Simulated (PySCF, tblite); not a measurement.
# C6H11NO: Lewis adducts, NMR shifts, part 3 of 4

tblite 0.8.0 and PySCF 2.14.0. Atoms count from 0. Earlier steps stand in the parts before.

## (17) Optimising the geometry with GFN2-xTB

This step treats C₆H₁₁FNO−, `CC(C)N/C([O-])=C/CF`.

The job: settings as JSON, then the geometry in Å.

```
{"job": {"kind": "relax", "xc": "GFN2-xTB", "basis": "xTB"}, "charge": -1, "multiplicity": 1}
C      3.687200    -0.210700     0.153800
C      2.405400    -0.647300     0.100900
C      1.279900     0.284500     0.114400
O      1.402800     1.518300     0.117500
N      0.040000    -0.315900     0.076600
C     -1.220100     0.415900     0.032200
C     -1.981000     0.127800    -1.249900
C     -2.017100     0.139900     1.298700
H      3.864000     0.866800     0.179000
H      4.517500    -0.885700     0.172500
H      2.198900    -1.735000     0.094900
H     -0.000000    -1.330600     0.047000
H     -0.922700     1.479600     0.060300
H     -1.371000     0.365700    -2.134000
H     -2.916900     0.728900    -1.278700
H     -2.268600    -0.941400    -1.276500
H     -2.956200     0.727200     1.298300
H     -1.462100     0.372000     2.196100
H     -2.312600    -0.928200     1.357800
F      3.815400    -0.131300    -1.188600
```

Output:

```text
step      E/eV     max force
  0    -823.97758    9.856
  1    -825.41011    4.489
  2    -825.95370    2.563
  3    -826.31046    1.234
  4    -826.38785    0.861
  5    -826.43848    0.418
  6    -826.44648    0.284
  7    -826.45501    0.255
  8    -826.46206    0.271
  9    -826.47447    0.345
 10    -826.48605    0.290
 11    -826.49385    0.190
 12    -826.49864    0.155
 13    -826.50214    0.176
 14    -826.50499    0.178
 15    -826.50836    0.157
 16    -826.51211    0.197
 17    -826.51631    0.214
 18    -826.52018    0.166
 19    -826.52312    0.114
 20    -826.52535    0.122
 21    -826.52742    0.138
 22    -826.52984    0.125
 23    -826.53224    0.095
 24    -826.53391    0.075
 25    -826.53500    0.072
 26    -826.53615    0.099
 27    -826.53768    0.126
 28    -826.53931    0.125
 29    -826.54085    0.116
 30    -826.54265    0.123
 31    -826.54581    0.155
 32    -826.54877    0.224
 33    -826.55355    0.182
 34    -826.55896    0.150
 35    -826.55987    0.304
 36    -826.56246    0.111
 37    -826.56342    0.098
 38    -826.56538    0.054
 39    -826.56595    0.060
 40    -826.56642    0.058
 41    -826.56689    0.044
 42    -826.56744    0.057
 43    -826.56792    0.062
 44    -826.56840    0.069
 45    -826.56903    0.073
 46    -826.57007    0.064
 47    -826.57092    0.051
 48    -826.57151    0.047
 49    -826.57189    0.046
 50    -826.57234    0.040
 51    -826.57291    0.055
 52    -826.57352    0.055
 53    -826.57409    0.061
 54    -826.57466    0.053
 55    -826.57533    0.056
 56    -826.57597    0.054
 57    -826.57636    0.034
 58    -826.57655    0.029
 59    -826.57671    0.028
 60    -826.57689    0.031
 61    -826.57710    0.036
 62    -826.57734    0.034
 63    -826.57763    0.038
 64    -826.57801    0.049
 65    -826.57850    0.055
 66    -826.57905    0.062
 67    -826.57967    0.066
 68    -826.58043    0.069
 69    -826.58130    0.074
 70    -826.58205    0.071
 71    -826.58253    0.051
 72    -826.58284    0.049
 73    -826.58311    0.039
 74    -826.58339    0.040
 75    -826.58366    0.040
 76    -826.58392    0.045
 77    -826.58420    0.036
 78    -826.58448    0.042
 79    -826.58474    0.039
 80    -826.58502    0.039
 81    -826.58537    0.058
 82    -826.58578    0.064
 83    -826.58617    0.054
 84    -826.58644    0.043
 85    -826.58668    0.038
 86    -826.58700    0.043
 87    -826.58743    0.050
 88    -826.58786    0.057
 89    -826.58819    0.046
 90    -826.58848    0.043
 91    -826.58884    0.045
 92    -826.58926    0.046
 93    -826.58963    0.040
 94    -826.58987    0.027
 95    -826.59006    0.035
 96    -826.59030    0.039
 97    -826.59058    0.042
 98    -826.59078    0.026
 99    -826.59089    0.021
100    -826.59096    0.022
101    -826.59105    0.026
102    -826.59116    0.030
103    -826.59128    0.030
104    -826.59139    0.024
105    -826.59148    0.017
106    -826.59156    0.027
107    -826.59164    0.020
108    -826.59173    0.027
109    -826.59183    0.025
110    -826.59194    0.026
111    -826.59209    0.037
112    -826.59222    0.031
113    -826.59234    0.023
114    -826.59244    0.022
115    -826.59255    0.023
116    -826.59265    0.026
117    -826.59275    0.018
118    -826.59281    0.015
119    -826.59286    0.015
120    -826.59289    0.016
121    -826.59293    0.012
122    -826.59298    0.013
123    -826.59301    0.011
124    -826.59304    0.011
125    -826.59307    0.009
```

Relaxation path: (not every step is listed)

| step | energy from step 0 (eV) | largest force (eV/Å) |
| --- | --- | --- |
| 0 | 0.0000 | 9.8557 |
| 1 | -1.4325 | 4.4888 |
| 2 | -1.9761 | 2.5628 |
| 3 | -2.3329 | 1.2335 |
| 4 | -2.4103 | 0.8609 |
| 5 | -2.4609 | 0.4183 |
| 6 | -2.4689 | 0.2845 |
| 7 | -2.4774 | 0.2552 |
| 8 | -2.4845 | 0.2715 |
| 19 | -2.5455 | 0.1144 |
| 30 | -2.5651 | 0.1235 |
| 41 | -2.5893 | 0.0445 |
| 52 | -2.5959 | 0.0549 |
| 63 | -2.6001 | 0.0382 |
| 74 | -2.6058 | 0.0400 |
| 85 | -2.6091 | 0.0376 |
| 96 | -2.6127 | 0.0388 |
| 107 | -2.6141 | 0.0199 |
| 118 | -2.6152 | 0.0150 |
| 120 | -2.6153 | 0.0163 |
| 121 | -2.6154 | 0.0120 |
| 122 | -2.6154 | 0.0128 |
| 123 | -2.6154 | 0.0109 |
| 124 | -2.6155 | 0.0114 |
| 125 | -2.6155 | 0.0088 |

Distances of close pairs at the start and the end, largest changes first:

| bond | before (Å) | after (Å) | change (Å) |
| --- | --- | --- | --- |
| C0–F19 | 1.351 | 1.476 | +0.125 |
| C0–C1 | 1.355 | 1.450 | +0.095 |
| C1–C2 | 1.461 | 1.378 | -0.083 |
| C2–N4 | 1.378 | 1.448 | +0.070 |
| C0–H9 | 1.070 | 1.101 | +0.030 |
| C1–H10 | 1.107 | 1.083 | -0.024 |
| C6–H14 | 1.113 | 1.090 | -0.023 |
| C7–H18 | 1.110 | 1.090 | -0.020 |

The end geometry stands in the next job.

## (18) Harmonic vibrations with GFN2-xTB

The job: settings as JSON, then the geometry in Å.

```
{"job": {"kind": "ir", "xc": "GFN2-xTB", "basis": "xTB"}, "charge": -1, "multiplicity": 1}
C      3.653685    -0.167939    -0.284771
C      2.310674    -0.622945     0.018330
C      1.271804     0.265284     0.191649
O      1.312707     1.513747     0.154917
N      0.010545    -0.346880     0.554904
C     -1.181654     0.402896     0.261318
C     -1.698903     0.165435    -1.166357
C     -2.279211     0.085920     1.281847
H      3.727545     0.915965    -0.184839
H      4.461586    -0.677088     0.262266
H      2.131500    -1.689031     0.084030
H     -0.040502    -1.316591     0.268043
H     -0.876092     1.453463     0.357629
H     -0.906737     0.392076    -1.876075
H     -2.558125     0.800261    -1.381732
H     -1.994682    -0.877465    -1.293561
H     -3.146995     0.724830     1.122887
H     -1.903452     0.243146     2.289256
H     -2.591998    -0.954223     1.189046
F      4.081135    -0.410339    -1.676404
```

Output:

```text
mode    cm-1     km/mol
  1      42.2      1.05
  2      48.7      2.33
  3     103.5      7.40
  4     122.0      4.78
  5     140.7     14.01
  6     191.8      0.23
  7     226.4      2.12
  8     251.9      5.96
  9     282.3     12.80
 10     364.3     96.09
 11     396.0     29.10
 12     448.9     15.86
 13     485.0     58.68
 14     541.2    113.41
 15     605.9    115.11
 16     613.3    179.44
 17     681.7     83.38
 18     721.9     62.69
 19     880.1     30.03
 20     888.4     10.15
 21     932.7      2.72
 22     957.9      0.91
 23     978.2      8.38
 24    1037.6     61.97
 25    1106.1     16.37
 26    1119.6     43.43
 27    1156.6     27.06
 28    1186.8    233.49
 29    1196.2     65.30
 30    1216.4     38.48
 31    1265.1     31.35
 32    1293.4     82.57
 33    1301.0      9.46
 34    1368.9     89.48
 35    1383.4      1.10
 36    1395.9      3.45
 37    1397.5     25.90
 38    1439.1    101.95
 39    1496.4      0.14
 40    1501.3      0.66
 41    1504.7      1.47
 42    1511.5      0.76
 43    1689.6    589.05
 44    2824.4    197.79
 45    2905.4     12.82
 46    2973.9     21.99
 47    2980.4     42.81
 48    2992.0     29.50
 49    2995.8    101.59
 50    3003.9    118.04
 51    3012.5    174.10
 52    3039.0     29.53
 53    3042.8     36.73
 54    3386.0     30.12
ZPE 422.451  H(298)-E 453.816  G(298)-E 328.251 kJ/mol  S 421.15 J/(mol K)
```

Which atoms move in the most intense modes:

| cm⁻¹ | km/mol | atoms |
| --- | --- | --- |
| 541 | 113.4 | H11 25 %, C2 23 %, H10 13 %, C0 11 % |
| 606 | 115.1 | C0 35 %, N4 16 %, F19 11 % |
| 613 | 179.4 | H10 48 %, C1 21 %, C0 14 % |
| 1187 | 233.5 | H10 34 %, C5 14 % |
| 1690 | 589.0 | C2 65 %, O3 16 %, C1 15 % |
| 2824 | 197.8 | H9 94 % |
| 3004 | 118.0 | H16 66 %, H18 18 % |
| 3012 | 174.1 | H10 91 % |

## (19) Geometry optimisation at PBE0-D3(BJ)/ma-def2-SVP

This step treats C₆H₁₁FNO−, `CC(C)N/C([O-])=C/CF`.

The job, as its differences from that of step 18:

```diff
@@ -1,2 +1,2 @@
-{"job": {"kind": "ir", "xc": "GFN2-xTB", "basis": "xTB"}, "charge": -1, "multiplicity": 1}
+{"job": {"xc": "PBE0", "basis": "ma-def2-SVP", "d3": "d3bj", "grid": 1, "kind": "geom"}, "charge": -1, "multiplicity": 1}
 C      3.653685    -0.167939    -0.284771
```

Output:

```text
step   0  E = -464.28368354  max force = 0.024515
step   1  E = -464.28653137  max force = 0.004055
step   2  E = -464.28669578  max force = 0.002211
step   3  E = -464.28674331  max force = 0.001206
step   4  E = -464.28676019  max force = 0.000277
step   5  E = -464.28676866  max force = 0.000267
optimisation converged
```

Run time: 1.8 min. Hardware: 1 thread of Arm Neoverse V2, shared host; peak memory 0.95 GiB.

Relaxation path:

| step | energy from step 0 (eV) | largest force component (eV/Å) |
| --- | --- | --- |
| 0 | 0.0000 | 1.2606 |
| 1 | -0.0775 | 0.2085 |
| 2 | -0.0820 | 0.1137 |
| 3 | -0.0833 | 0.0620 |
| 4 | -0.0837 | 0.0142 |
| 5 | -0.0840 | 0.0137 |

Close pairs (by a distance rule), those that changed most:

| bond | before (Å) | after (Å) | change (Å) |
| --- | --- | --- | --- |
| C1–C2 | 1.378 | 1.409 | +0.031 |
| C2–N4 | 1.448 | 1.430 | -0.018 |
| C7–H18 | 1.090 | 1.105 | +0.015 |
| C6–H14 | 1.090 | 1.104 | +0.014 |
| C7–H17 | 1.087 | 1.101 | +0.014 |
| C7–H16 | 1.089 | 1.103 | +0.014 |
| C6–H15 | 1.091 | 1.105 | +0.013 |
| C1–H10 | 1.083 | 1.096 | +0.013 |

The end geometry stands in the next job.

| at the end point | value |
| --- | --- |
| point group (found at 0.08 Å tolerance) | C1 |
| rotational constants (GHz, main isotopes) | 3.748, 0.681, 0.660 |

## (20) Single point (C₆H₁₁FNO−): wB97X-D3(BJ)/ma-def2-SVP

Geometry: PBE0-D3(BJ)/ma-def2-SVP.

The job: settings as JSON, then the geometry in Å.

```
{"job": {"kind": "sp", "xc": "wB97X", "basis": "ma-def2-SVP", "d3": "d3bj", "grid": 2}, "charge": -1, "multiplicity": 1}
C      3.614035    -0.225627    -0.504767
C      2.316128    -0.643662    -0.030541
C      1.265460     0.277816     0.149496
O      1.294774     1.512300    -0.043142
N      0.044242    -0.272858     0.649859
C     -1.182815     0.429239     0.367224
C     -1.647382     0.252246    -1.080589
C     -2.266833     0.028572     1.359678
H      3.751644     0.858543    -0.373634
H      4.460299    -0.781925    -0.063247
H      2.136818    -1.703442     0.185397
H     -0.013349    -1.276646     0.508267
H     -0.935884     1.494474     0.507120
H     -0.840441     0.553260    -1.764756
H     -2.539510     0.863458    -1.302723
H     -1.899181    -0.803602    -1.286744
H     -3.199505     0.591535     1.186411
H     -1.930533     0.212357     2.391444
H     -2.508207    -1.046175     1.271655
F      3.855570    -0.433979    -1.951104
```

Output:

```text
coarse grid: 16576 points
cycle   1  E = -464.6896750992  dE =  1.220e+00  |g| = 9.693e-01  |ddm| = 5.852e+00
cycle   2  E = -464.6132016540  dE =  7.647e-02  |g| = 1.251e+00  |ddm| = 7.534e+00
cycle   3  E = -464.8919853290  dE = -2.788e-01  |g| = 1.209e-01  |ddm| = 5.575e+00
cycle   4  E = -464.8949191217  dE = -2.934e-03  |g| = 5.363e-02  |ddm| = 2.646e-01
cycle   5  E = -464.8955799095  dE = -6.608e-04  |g| = 1.322e-02  |ddm| = 2.187e-01
cycle   6  E = -464.8956216868  dE = -4.178e-05  |g| = 5.395e-03  |ddm| = 5.232e-02
cycle   7  E = -464.8956311534  dE = -9.467e-06  |g| = 1.202e-03  |ddm| = 2.812e-02
final grid: 160144 points
cycle   8  E = -464.9600324777  dE = -3.148e-05  |g| = 5.783e-03  |ddm| = 7.340e-02
cycle   9  E = -464.9600302746  dE =  2.203e-06  |g| = 7.086e-03  |ddm| = 2.065e-02
cycle  10  E = -464.9600391643  dE = -8.890e-06  |g| = 4.672e-04  |ddm| = 1.383e-02
cycle  11  E = -464.9600392184  dE = -5.411e-08  |g| = 2.723e-04  |ddm| = 1.825e-03
cycle  12  E = -464.9600392369  dE = -1.845e-08  |g| = 7.474e-05  |ddm| = 1.419e-03
cycle  13  E = -464.9600392386  dE = -1.784e-09  |g| = 2.577e-05  |ddm| = 3.947e-04
converged SCF energy = -464.9600392386
```

Wall time 16 s (1 thread of Arm Neoverse V2, shared host); peak memory 1.1 GiB.

## (21) Single point (C₆H₁₁FNO−): wB97X-D3(BJ)/ma-def2-SVP in dichloromethane

Geometry: PBE0-D3(BJ)/ma-def2-SVP.

The job, as its differences from that of step 20:

```diff
@@ -1,2 +1,2 @@
-{"job": {"kind": "sp", "xc": "wB97X", "basis": "ma-def2-SVP", "d3": "d3bj", "grid": 2}, "charge": -1, "multiplicity": 1}
+{"job": {"kind": "sp", "xc": "wB97X", "basis": "ma-def2-SVP", "d3": "d3bj", "grid": 2, "solvent": "dichloromethane"}, "charge": -1, "multiplicity": 1}
 C      3.614035    -0.225627    -0.504767
```

Output:

```text
final grid: 160144 points
cycle   1  E = -465.0441841187  dE = -3.468e-03  |g| = 3.437e-02  |ddm| = 1.218e+00
cycle   2  E = -465.0444970503  dE = -3.129e-04  |g| = 2.712e-02  |ddm| = 2.577e-01
cycle   3  E = -465.0446465287  dE = -1.495e-04  |g| = 7.907e-03  |ddm| = 6.966e-02
cycle   4  E = -465.0446686472  dE = -2.212e-05  |g| = 3.167e-03  |ddm| = 4.874e-02
cycle   5  E = -465.0446731423  dE = -4.495e-06  |g| = 5.939e-04  |ddm| = 2.277e-02
cycle   6  E = -465.0446733134  dE = -1.711e-07  |g| = 2.070e-04  |ddm| = 4.545e-03
cycle   7  E = -465.0446733363  dE = -2.290e-08  |g| = 9.416e-05  |ddm| = 2.119e-03
cycle   8  E = -465.0446733405  dE = -4.210e-09  |g| = 2.522e-05  |ddm| = 8.825e-04
converged SCF energy = -465.0446733405
```

It took 16 s on 1 thread of Arm Neoverse V2, shared host; peak memory 1.3 GiB.

## (22) Single point (F−): wB97X-D3(BJ)/ma-def2-SVP in dichloromethane

Geometry: atom.

The job: settings as JSON, then the geometry in Å.

```
{"job": {"kind": "sp", "xc": "wB97X", "basis": "ma-def2-SVP", "d3": "d3bj", "grid": 2, "solvent": "dichloromethane"}, "charge": -1, "multiplicity": 1}
F      0.000000     0.000000     0.000000
```

Output:

```text
final grid: 11608 points
cycle   1  E = -99.9119954606  dE = -1.845e-04  |g| = 1.813e-02  |ddm| = 4.365e-02
cycle   2  E = -99.9119786716  dE =  1.679e-05  |g| = 1.981e-02  |ddm| = 1.652e-02
cycle   3  E = -99.9120409983  dE = -6.233e-05  |g| = 1.546e-03  |ddm| = 1.013e-02
cycle   4  E = -99.9120413358  dE = -3.375e-07  |g| = 1.779e-05  |ddm| = 8.029e-04
cycle   5  E = -99.9120413359  dE = -1.392e-10  |g| = 1.284e-07  |ddm| = 3.042e-05
converged SCF energy = -99.9120413359
```

It took 0.06 s on 1 thread of Arm Neoverse V2, shared host.

## (23) Lewis adducts: wB97X-D3(BJ)/ma-def2-SVP

This step combines the energies above: geometries from PBE0-D3(BJ)/ma-def2-SVP, zero-point and thermal terms from GFN2-xTB.

The job: settings as JSON, then the geometry in Å.

```
{"job": {"kind": "la", "atoms": [0, 2], "partners": ["H-", "F-"], "geom": {"xc": "PBE0", "basis": "ma-def2-SVP", "d3": "d3bj", "grid": 1}, "level": {"xc": "wB97X", "basis": "ma-def2-SVP", "d3": "d3bj", "solvents": ["dichloromethane"]}}, "charge": 0, "multiplicity": 1}
C      3.670923    -0.204569     0.159051
C      2.416136    -0.655923     0.123882
C      1.262444     0.292086     0.111187
O      1.405267     1.503672     0.138149
N      0.043272    -0.312107     0.065302
C     -1.209113     0.417602     0.041019
C     -1.981429     0.121931    -1.238893
C     -2.028545     0.130929     1.293648
H      3.854992     0.873597     0.180207
H      4.526847    -0.882979     0.167220
H      2.205809    -1.730997     0.101783
H      0.008449    -1.323920     0.047162
H     -0.911483     1.477247     0.043721
H     -1.378372     0.367662    -2.125136
H     -2.909381     0.711988    -1.279246
H     -2.262185    -0.943295    -1.297549
H     -2.957414     0.721024     1.295276
H     -1.458618     0.383444     2.199638
H     -2.310538    -0.934043     1.349450
```

Output (the driver's rows laid out field by field):

```text
Lewis adducts, wB97X-D3(BJ)/ma-def2-SVP // PBE0-D3(BJ)/ma-def2-SVP

row 1
  formula                 C6H12NO
  charge                  -1
  multiplicity            1
  smiles                  C/C=C(\[O-])NC(C)C
  kept                    yes
  pieces                  1
  point_group             C1
  partner                 H-
  start_atom              0
  bound_to                0 C 1.112
  nearest                 0 C 1.112
  parent_bonds_kept       yes
  electronic              225.81
  enthalpy                207.89
  free_energy             176.94
  solution                dichloromethane 109.46
  partner_charge          0.079

row 2
  formula                 C6H12NO
  charge                  -1
  multiplicity            1
  smiles                  C=C[C@H]([O-])NC(C)C
  kept                    yes
  pieces                  1
  point_group             C1
  partner                 H-
  start_atom              2
  bound_to                2 C 1.158
  nearest                 2 C 1.158
  parent_bonds_kept       yes
  electronic              105.05
  enthalpy                94.59
  free_energy             62.97
  solution                dichloromethane 10.46
  partner_charge          -0.026

row 3
  formula                 C6H11FNO
  charge                  -1
  multiplicity            1
  smiles                  CC(C)N/C([O-])=C/CF
  kept                    yes
  pieces                  1
  point_group             C1
  partner                 F-
  start_atom              0
  bound_to                0 C 1.481
  nearest                 0 C 1.481
  parent_bonds_kept       yes
  electronic              78.51
  enthalpy                78.95
  free_energy             42.58
  solution                dichloromethane -64.39
  partner_charge          -0.457
```

Wall time 9.1 min (1 thread of Arm Neoverse V2, shared host).

Some single points behind these values are not shown above.

Energy given off on binding (kJ/mol, gas phase, 298 K for the thermal columns):

| partner | nearest atom | electronic | enthalpy | free energy |
| --- | --- | --- | --- | --- |
| H- at C0 | C0, 1.11 Å | 225.8 | 207.9 | 176.9 |
| H- at C2 | C2, 1.16 Å | 105.0 | 94.6 | 63.0 |
| F- | C0, 1.48 Å | 78.5 | 79.0 | 42.6 |

Enthalpies in a continuum (kJ/mol, same sign): dichloromethane: H- at C0 109.5, H- at C2 10.5, F- -64.4.

## (24) NMR shifts: GIAO PBE0/pcSseg-1

The job, as its differences from that of step 23:

```diff
@@ -1,2 +1,2 @@
-{"job": {"kind": "la", "atoms": [0, 2], "partners": ["H-", "F-"], "geom": {"xc": "PBE0", "basis": "ma-def2-SVP", "d3": "d3bj", "grid": 1}, "level": {"xc": "wB97X", "basis": "ma-def2-SVP", "d3": "d3bj", "solvents": ["dichloromethane"]}}, "charge": 0, "multiplicity": 1}
+{"job": {"kind": "nmr", "xc": "PBE0", "basis": "pcSseg-1", "pop": false}, "charge": 0, "multiplicity": 1}
 C      3.670923    -0.204569     0.159051
```

Level: GIAO PBE0/pcSseg-1 NMR shielding, non-relativistic, gas phase.

Output:

```text
coarse grid: 15488 points
cycle   1  E = -364.5495874237  dE =  1.002e+00  |g| = 8.786e-01  |ddm| = 3.746e+00
cycle   2  E = -364.0015528517  dE =  5.480e-01  |g| = 1.864e+00  |ddm| = 2.769e+00
cycle   3  E = -364.6983643113  dE = -6.968e-01  |g| = 2.370e-01  |ddm| = 2.194e+00
cycle   4  E = -364.7101450417  dE = -1.178e-02  |g| = 8.237e-02  |ddm| = 2.367e-01
cycle   5  E = -364.7114470471  dE = -1.302e-03  |g| = 2.846e-02  |ddm| = 7.110e-02
cycle   6  E = -364.7116273085  dE = -1.803e-04  |g| = 5.762e-03  |ddm| = 2.382e-02
cycle   7  E = -364.7116338666  dE = -6.558e-06  |g| = 1.750e-03  |ddm| = 4.785e-03
final grid: 148544 points
cycle   8  E = -364.7679974733  dE = -2.068e-05  |g| = 1.411e-02  |ddm| = 3.094e-02
cycle   9  E = -364.7678968029  dE =  1.007e-04  |g| = 2.681e-02  |ddm| = 3.205e-02
cycle  10  E = -364.7680370302  dE = -1.402e-04  |g| = 3.114e-03  |ddm| = 2.288e-02
cycle  11  E = -364.7680391447  dE = -2.114e-06  |g| = 3.690e-04  |ddm| = 2.399e-03
cycle  12  E = -364.7680391693  dE = -2.460e-08  |g| = 1.932e-04  |ddm| = 4.769e-04
cycle  13  E = -364.7680391785  dE = -9.202e-09  |g| = 4.877e-05  |ddm| = 1.825e-04
cycle  14  E = -364.7680391791  dE = -5.558e-10  |g| = 1.153e-05  |ddm| = 4.563e-05
converged SCF energy = -364.7680391791

GIAO shielding tensors (ppm)
atom      isotropic    diamagn.    paramagn.     s11        s22        s33       span
  0 C       46.356     251.243    -204.887    -78.735     45.247    172.555    251.291
  1 C       47.026     258.876    -211.850    -67.982     71.845    137.216    205.198
  2 C       21.509     246.676    -225.167    -69.205     40.636     93.095    162.300
  3 O      -31.841     403.393    -435.234   -315.235   -165.105    384.818    700.053
  4 N      109.681     332.331    -222.650     17.032    125.682    186.330    169.298
  5 C      145.623     242.854     -97.231    117.500    155.771    163.599     46.099
  6 C      159.492     247.076     -87.584    140.820    152.856    184.801     43.981
  7 C      159.432     246.837     -87.405    140.770    152.803    184.722     43.951
  8 H       24.391      29.831      -5.440     21.121     23.306     28.745      7.623
  9 H       25.344      26.443      -1.099     22.461     25.047     28.524      6.062
 10 H       25.541      32.239      -6.698     22.831     23.830     29.963      7.132
 11 H       27.303      38.405     -11.103     22.407     28.325     31.176      8.770
 12 H       26.785      32.598      -5.813     23.260     26.188     30.908      7.648
 13 H       29.972      30.437      -0.465     25.831     27.982     36.103     10.272
 14 H       30.154      29.155       0.998     25.961     27.541     36.959     10.998
 15 H       30.426      30.529      -0.103     27.358     28.606     35.313      7.955
 16 H       30.166      29.000       1.166     25.985     27.534     36.980     10.995
 17 H       29.952      30.190      -0.239     25.797     28.021     36.038     10.241
 18 H       30.432      30.344       0.087     27.359     28.614     35.321      7.962
```

It took 20 s on 1 thread of Arm Neoverse V2, shared host; peak memory 1 GiB.

No reference compound was run at this level, so shieldings alone are listed. Atoms listed in one row are averaged.

| atoms | environment | σ (ppm) |
| --- | --- | --- |
| C2 | amide carbonyl carbon | 21.5 |
| C0 | β carbon of a C=C–C=O unit | 46.4 |
| C1 | α carbon of a C=C–C=O unit | 47.0 |
| C5 | sp3 CH bonded to N | 145.6 |
| C6, C7 | methyl carbon | 159.5 |
| H8 | hydrogen on a β carbon of a C=C–C=O unit | 24.39 |
| H9 | hydrogen on a β carbon of a C=C–C=O unit | 25.34 |
| H10 | hydrogen on an α carbon of a C=C–C=O unit | 25.54 |
| H12 | hydrogen on an sp3 CH bonded to N | 26.79 |
| H11 | hydrogen on an amide-type nitrogen | 27.30 |
| H13, H14, H15, H16, H17, H18 | hydrogen on a methyl carbon | 30.18 |
| O3 | amide-type carbonyl oxygen | -31.8 |
| N4 | amide-type nitrogen | 109.7 |

(Continued in part 4 of 4.)
